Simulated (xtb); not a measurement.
**One shape, several levels: NiN2H8 (SMILES [H][Ni]([H])(<-[NH3])<-[NH3])**

We compute a comparison of 3 runs (GFN-FF, GFN0-xTB, GFN1-xTB) of NiN2H8. 

The calculation is run with xtb 6.7.1.

3 further runs of the same task are left out: 3 set aside as unsound or not needed.

## Step 1: The structure to begin with

NiN2H8 has 11 atoms, charge 0, and is taken as a singlet. SMILES: `[H][Ni]([H])(<-[NH3])<-[NH3]`. The shape comes from GFN2-xTB, which is rough for such elements, and wasn't checked as a minimum.

Bond lengths: Ni1–N4 2.041 Å, Ni1–N8 2.041 Å, Ni1–H2 1.412 Å, Ni1–H3 1.412 Å, N4–H5 1.019 Å, N4–H6 1.017 Å, N4–H7 1.017 Å, N8–H9 1.017 Å, N8–H10 1.019 Å, N8–H11 1.017 Å. Some angles: N4–Ni1–N8 93.8°, Ni1–N4–H5 106.8°, Ni1–N4–H6 112.3°, Ni1–N4–H7 113.5°, H2–Ni1–N4 172.7°, H2–Ni1–N8 93.5°, H3–Ni1–N4 93.6°, H3–Ni1–N8 172.5°, Ni1–N8–H9 113.1°, Ni1–N8–H10 106.7°.

## Step 2: Energy and gradient at GFN-FF (run 1)

Contents of detailed.inp:

```
$chrg 0
$spin 0
$end
```

Contents of geom.xyz:

```xyz
11
start
Ni     0.67057     0.67485    -0.00351
H      2.07594     0.81042    -0.01542
H      0.80406     2.08034    -0.01563
N     -1.36963     0.73964     0.01172
H     -1.66002     0.65512     0.98441
H     -1.78435    -0.02431    -0.51650
H     -1.75030     1.61127    -0.34779
N      0.74264    -1.36528    -0.00376
H      1.58813    -1.73547     0.42368
H      0.73883    -1.65751    -0.97994
H     -0.05587    -1.78906     0.46274
```

Launch:

```bash
$ xtb geom.xyz --grad --input detailed.inp --gff -P 1 | tee out.txt
```

Log:

```text
* xtb version 6.7.1
[...]
         ::                     SUMMARY                     ::
         :::::::::::::::::::::::::::::::::::::::::::::::::::::
         :: total energy              -1.240839093520 Eh    ::
         :: gradient norm              0.058298402689 Eh/a0 ::
         ::.................................................::
         :: bond energy               -1.272431612051 Eh    ::
         :: angle energy               0.009793271259 Eh    ::
         :: torsion energy             0.000410853244 Eh    ::
         :: repulsion energy           0.060857400867 Eh    ::
         :: electrostat energy        -0.035530541623 Eh    ::
         :: dispersion energy         -0.003801012150 Eh    ::
         :: HB energy                 -0.000000110917 Eh    ::
         :: XB energy                  0.000000000000 Eh    ::
         :: bonded atm energy         -0.000137342150 Eh    ::
         :: external energy            0.000000000000 Eh    ::
         :: add. restraining           0.000000000000 Eh    ::
         :: total charge              -0.000000000000 e     ::
[...]
molecular dipole:
                 x           y           z       tot (Debye)
 q only:       -0.110      -0.113       0.000       0.402
           -------------------------------------------------
          | TOTAL ENERGY               -1.240839093520 Eh   |
          | GRADIENT NORM               0.058298402689 Eh/α |
           -------------------------------------------------
########################################################################
[WARNING] Runtime exception occurred
-1- gfnff_setup: Could not read topology file.
########################################################################
[...]
```

Standard error:

```text
normal termination of xtb
```

Run time: 0.043 s. Hardware: 1 thread of Intel Xeon Platinum 8259CL at 2.50GHz (Skylake/Cascade Lake), shared host.

## Step 3: Energy and gradient at GFN0-xTB (run 2)

Contents of input.inp:

```
$chrg 0
$spin 0
$end
```

Contents of coord:

```
$coord
      1.267193647390      1.275281675204     -0.006632938697  ni
      3.922958051156      1.531471845919     -0.029139576842  h
      1.519453187767      3.931272846104     -0.029536419328  h
     -2.588225592071      1.397717030818      0.022147590181  n
     -3.136983161401      1.237997378765      1.860265294343  h
     -3.371932810476     -0.045939242090     -0.976043543369  h
     -3.307587635932      3.044859012826     -0.657227848884  h
      1.403386209192     -2.580005283429     -0.007105370229  n
      3.001130750302     -3.279562997504      0.800639164481  h
      1.396186352657     -3.132239948828     -1.851818218566  h
     -0.105578998583     -3.380833420523      0.874451866909  h
$end
```

Launch:

```bash
$ xtb coord --grad --gfn 0 --input input.inp --parallel 1 | tee run.log
```

Log:

```text
* xtb version 6.7.1
[...]
          :  # basis functions                  34          :
[...]
          :  # electrons                        28          :
[...]
 Zeroth order Hamiltonian       ...        0 min,  0.000 sec ( 10.792%)
[...]
         ::                     SUMMARY                     ::
         :::::::::::::::::::::::::::::::::::::::::::::::::::::
         :: total energy             -14.295112022700 Eh    ::
         :: gradient norm              0.036639705947 Eh/a0 ::
         :: HOMO-LUMO gap              3.628747500173 eV    ::
         ::.................................................::
         :: H0 energy                -14.282200869789 Eh    ::
         :: repulsion energy           0.136620084664 Eh    ::
         :: electrostat energy        -0.147375828787 Eh    ::
         :: -> Gsolv                   0.000000000000 Eh    ::
         ::    -> Gsasa                0.000000000000 Eh    ::
         ::    -> Gshift               0.000000000000 Eh    ::
         :: dispersion energy         -0.002155408789 Eh    ::
         :: short-range corr.          0.000000000000 Eh    ::
         :: add. restraining           0.000000000000 Eh    ::
         :: total charge               0.000000000000 e     ::
         :::::::::::::::::::::::::::::::::::::::::::::::::::::
[...]
        14        2.0000           -0.3822619             -10.4019 (HOMO)
        15                         -0.2489079              -6.7731 (LUMO)
[...]
     #   Z          covCN         q      C6AA      α(0)
     1  28 ni       3.245     0.421   160.559    26.445
     2   1 h        0.919    -0.025     3.526     2.937
     3   1 h        0.919    -0.024     3.522     2.935
     4   7 n        3.283    -1.294    68.363    12.380
     5   1 h        0.860     0.367     0.545     1.157
     6   1 h        0.860     0.381     0.516     1.125
     7   1 h        0.860     0.361     0.557     1.169
     8   7 n        3.283    -1.293    68.305    12.375
     9   1 h        0.860     0.361     0.558     1.170
    10   1 h        0.860     0.365     0.548     1.160
    11   1 h        0.860     0.381     0.515     1.124
[...]
     #   Z sym  total        # sym  WBO       # sym  WBO       # sym  WBO
 ---------------------------------------------------------------------------
     1  28 ni   2.783 --     3 h    0.846     2 h    0.846     4 n    0.521
                             8 n    0.521
     2   1 h    0.931 --     1 ni   0.846
     3   1 h    0.931 --     1 ni   0.846
     4   7 n    3.461 --     7 h    0.969     6 h    0.967     5 h    0.965
                             1 ni   0.521
     5   1 h    0.974 --     4 n    0.965
     6   1 h    0.972 --     4 n    0.967
     7   1 h    0.975 --     4 n    0.969
     8   7 n    3.461 --     9 h    0.969    11 h    0.967    10 h    0.965
                             1 ni   0.521
     9   1 h    0.975 --     8 n    0.969
    10   1 h    0.974 --     8 n    0.965
[...]
          | TOTAL ENERGY              -14.295112022700 Eh   |
          | GRADIENT NORM               0.036639705947 Eh/α |
          | HOMO-LUMO GAP               3.628747500173 eV   |
           -------------------------------------------------
[...]
```

Standard error:

```text
normal termination of xtb
```

It took 0.051 s on 1 thread of Intel Xeon Platinum 8259CL at 2.50GHz (Skylake/Cascade Lake), shared host.

## Step 4: Energy and gradient at GFN1-xTB (run 3)

detailed.inp is that of step 2.

Contents of start.xyz:

```xyz
11

Ni     0.67057     0.67485    -0.00351
H      2.07594     0.81042    -0.01542
H      0.80406     2.08034    -0.01563
N     -1.36963     0.73964     0.01172
H     -1.66002     0.65512     0.98441
H     -1.78435    -0.02431    -0.51650
H     -1.75030     1.61127    -0.34779
N      0.74264    -1.36528    -0.00376
H      1.58813    -1.73547     0.42368
H      0.73883    -1.65751    -0.97994
H     -0.05587    -1.78906     0.46274
```

Launch:

```bash
$ xtb start.xyz --input detailed.inp --gfn 1 --json --grad > run.log 2> xtb.err
```

Log:

```text
* xtb version 6.7.1
[...]
          :  # basis functions                  34          :
[...]
          :  # electrons                        28          :
[...]
          :  Hamiltonian                  GFN1-xTB          :
[...]
          :  net charge                          0          :
          :  unpaired electrons                  0          :
[...]
   *** convergence criteria satisfied after 9 iterations ***
[...]
         ::                     SUMMARY                     ::
         :::::::::::::::::::::::::::::::::::::::::::::::::::::
         :: total energy             -14.794032787885 Eh    ::
         :: gradient norm              0.022812591364 Eh/a0 ::
         :: HOMO-LUMO gap              2.758750928711 eV    ::
         ::.................................................::
         :: SCC energy               -14.905277495608 Eh    ::
         :: -> electrostatic           0.044364167371 Eh    ::
         :: repulsion energy           0.114216046689 Eh    ::
         :: dispersion energy         -0.002971338967 Eh    ::
         :: halogen bond corr.         0.000000000000 Eh    ::
         :: add. restraining           0.000000000000 Eh    ::
         :: total charge              -0.000000000000 e     ::
         :::::::::::::::::::::::::::::::::::::::::::::::::::::
[...]
        14        2.0000           -0.3038788              -8.2690 (HOMO)
        15                         -0.2024966              -5.5102 (LUMO)
[...]
     #   Z sym  total        # sym  WBO       # sym  WBO       # sym  WBO
 ---------------------------------------------------------------------------
     1  28 Ni   2.570 --     3 H    0.867     2 H    0.866     4 N    0.384
                             8 N    0.384
     2   1 H    1.020 --     1 Ni   0.866     3 H    0.112
     3   1 H    1.020 --     1 Ni   0.867     2 H    0.112
     4   7 N    3.262 --     6 H    0.952     5 H    0.949     7 H    0.947
                             1 Ni   0.384
     5   1 H    0.969 --     4 N    0.949
     6   1 H    0.968 --     4 N    0.952
     7   1 H    0.977 --     4 N    0.947
     8   7 N    3.262 --    11 H    0.953    10 H    0.948     9 H    0.947
                             1 Ni   0.384
     9   1 H    0.977 --     8 N    0.947
    10   1 H    0.969 --     8 N    0.948
[...]
          | TOTAL ENERGY              -14.794032787885 Eh   |
          | GRADIENT NORM               0.022812591364 Eh/α |
          | HOMO-LUMO GAP               2.758750928711 eV   |
           -------------------------------------------------
[...]
```

Standard error:

```text
normal termination of xtb
```

Wall time 0.08 s (1 thread of Intel Xeon Platinum 8259CL at 2.50GHz (Skylake/Cascade Lake), shared host).

## Step 5: Overview of the runs

```tsv
run	level	energy (Eh)	dipole moment (D)	dispersion energy (kJ/mol)	largest force (eV/Å)	wall time
1	GFN-FF	-1.240839	0.40	-9.98	2.002	0.043 s
2	GFN0-xTB	-14.295112	11.56	-5.66	0.971	0.051 s
3	GFN1-xTB	-14.794033	8.94	-7.80	0.501	0.08 s
```

## Step 6: What came out

```
                       quantity         value
            run 3: total energy  -14.79403 Eh
           run 3: dipole moment        8.94 D
             run 3: HOMO energy      -8.27 eV
             run 3: LUMO energy      -5.51 eV
           run 3: HOMO–LUMO gap       2.76 eV
       run 3: dispersion energy  -7.80 kJ/mol
run 3: largest force on an atom    0.501 eV/Å
```

What this shows: The dipole moment (its size) runs from 0.40 D (GFN-FF) to 11.56 D (GFN0-xTB). Force-field and semi-empirical energies have zeros of their own, so their totals don't compare. All runs together took 0.17 s, the longest 0.08 s.
